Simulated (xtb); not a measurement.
# GFN1-xTB run of CH2BrI (bromoiodomethane)

What is the electronic atomisation energy of CH2BrI (bromoiodomethane) at GFN1-xTB? 

Program for the calculation: xtb 6.7.1.

12 further runs of the same task are left out: 12 set aside as unsound or not needed.

## Step 1: The structure to begin with

The species is CH2BrI (5 atoms), meant as a singlet with charge 0. As SMILES, `BrCI`. Geometry: relaxed at PBE0-D4/def2-TZVP.

Bond lengths: Br1–C2 1.920 Å, C2–I3 2.126 Å, C2–H4 1.084 Å, C2–H5 1.084 Å. Angles: Br1–C2–I3 114.5°, Br1–C2–H4 108.0°, Br1–C2–H5 108.0°, I3–C2–H4 107.3°, I3–C2–H5 107.3°, H4–C2–H5 111.8°.

## Step 2: Energy and gradient at GFN1-xTB

The input, xtb.inp:

```
$chrg 0
$spin 0
$end
```

The input, mol.coord:

```
$coord
     -3.415868942874     -0.172343022566      0.671419692080  br
      0.052156441040      0.154201651769     -0.342418373782  c
      2.691725891917     -1.472852541533      2.212113401487  i
      0.487360367541      2.150886275049     -0.477911736918  h
      0.278734603382     -0.798976205492     -2.141059699201  h
$end
```

On the command line:

```bash
$ xtb mol.coord --grad --gfn 1 -I xtb.inp --parallel 1 | tee out.txt
```

The program printed:

```text
* xtb version 6.7.1
[...]
          :  # basis functions                  28          :
[...]
          :  # electrons                        20          :
[...]
          :  Hamiltonian                  GFN1-xTB          :
[...]
          :  net charge                          0          :
          :  unpaired electrons                  0          :
[...]
   *** convergence criteria satisfied after 9 iterations ***
[...]
         ::                     SUMMARY                     ::
         :::::::::::::::::::::::::::::::::::::::::::::::::::::
         :: total energy             -11.000153872671 Eh    ::
         :: gradient norm              0.023390104303 Eh/a0 ::
         :: HOMO-LUMO gap              4.290900121551 eV    ::
         ::.................................................::
         :: SCC energy               -11.050944270013 Eh    ::
         :: -> electrostatic           0.002904133078 Eh    ::
         :: repulsion energy           0.052472654584 Eh    ::
         :: dispersion energy         -0.001682257242 Eh    ::
         :: halogen bond corr.         0.000000000000 Eh    ::
         :: add. restraining           0.000000000000 Eh    ::
         :: total charge               0.000000000000 e     ::
         :::::::::::::::::::::::::::::::::::::::::::::::::::::
[...]
        10        2.0000           -0.4141416             -11.2694 (HOMO)
        11                         -0.2564539              -6.9785 (LUMO)
[...]
     #   Z sym  total        # sym  WBO       # sym  WBO       # sym  WBO
 ---------------------------------------------------------------------------
     1  35 br   1.064 --     2 c    0.984
     2   6 c    3.970 --     4 h    1.003     5 h    1.003     1 br   0.984
                             3 i    0.980
     3  53 i    1.057 --     2 c    0.980
     4   1 h    1.025 --     2 c    1.003
     5   1 h    1.025 --     2 c    1.003
 ---------------------------------------------------------------------------
[...]
          | TOTAL ENERGY              -11.000153872671 Eh   |
          | GRADIENT NORM               0.023390104303 Eh/α |
          | HOMO-LUMO GAP               4.290900121551 eV   |
           -------------------------------------------------
[...]
```

Standard error:

```text
normal termination of xtb
```

Run time: 0.03 s. Hardware: 1 thread of Intel Xeon Platinum 8375C at 2.90GHz (Ice Lake), shared host.

## Step 3: The Br atom: the energy at GFN1-xTB

The input, input.xyz:

```xyz
1

Br     0.00000000     0.00000000     0.00000000
```

Run the same way, it converges to -3.81804 Eh (log not shown).

## Step 4: The C atom: the energy at GFN1-xTB

The input, .CHRG:

```
0
```

The input, .UHF:

```
2
```

The input, coord:

```
$coord
      0.000000000000      0.000000000000      0.000000000000  c
$end
```

Run the same way, it converges to -1.73932 Eh (log not shown).

## Step 5: The H atom: the energy at GFN1-xTB

The input, mol.coord:

```
$coord
      0.000000000000      0.000000000000      0.000000000000  h
$end
```

Run the same way, it converges to -0.40143 Eh (log not shown).

## Step 6: The I atom: the energy at GFN1-xTB

The input, struc.tmol:

```
$coord
      0.000000000000      0.000000000000      0.000000000000  i
$end
```

Run the same way, it converges to -3.88576 Eh (log not shown).

## Step 7: What came out

At GFN1-xTB:

```
                            quantity         value
              molecule: total energy  -11.00015 Eh
             molecule: dipole moment        1.58 D
               molecule: HOMO energy     -11.27 eV
               molecule: LUMO energy      -6.98 eV
             molecule: HOMO–LUMO gap       4.29 eV
         molecule: dispersion energy  -4.42 kJ/mol
  molecule: largest force on an atom    0.724 eV/Å
               Br atom: total energy   -3.81804 Eh
              Br atom: dipole moment        0.00 D
Br atom: HOMO energy (partly filled)     -12.82 eV
                Br atom: LUMO energy      -3.35 eV
                C atom: total energy   -1.73932 Eh
               C atom: dipole moment        0.00 D
 C atom: HOMO energy (partly filled)     -10.05 eV
                 C atom: LUMO energy     -10.05 eV
                H atom: total energy   -0.40143 Eh
               H atom: dipole moment        0.00 D
 H atom: HOMO energy (partly filled)     -10.92 eV
                I atom: total energy   -3.88576 Eh
               I atom: dipole moment        0.00 D
 I atom: HOMO energy (partly filled)     -11.60 eV
                 I atom: LUMO energy      -2.03 eV
       electronic atomisation energy     20.522 eV
```

What this shows: The method runs without spin polarisation, so open shells lack the exchange term that lowers high spin: such energies come out too high. The largest force (molecule) is 0.72 eV/Å: the shape isn't a stationary point for this species at this level. Taking the molecule apart into free atoms costs 20.52 eV (1980 kJ/mol), before zero-point energy and without spin-orbit coupling. Tight-binding and semi-empirical models aren't fitted to free atoms, so this value can be far from the true one. Mulliken charges (molecule) run from -0.08 on Br1 to +0.05 on C2.
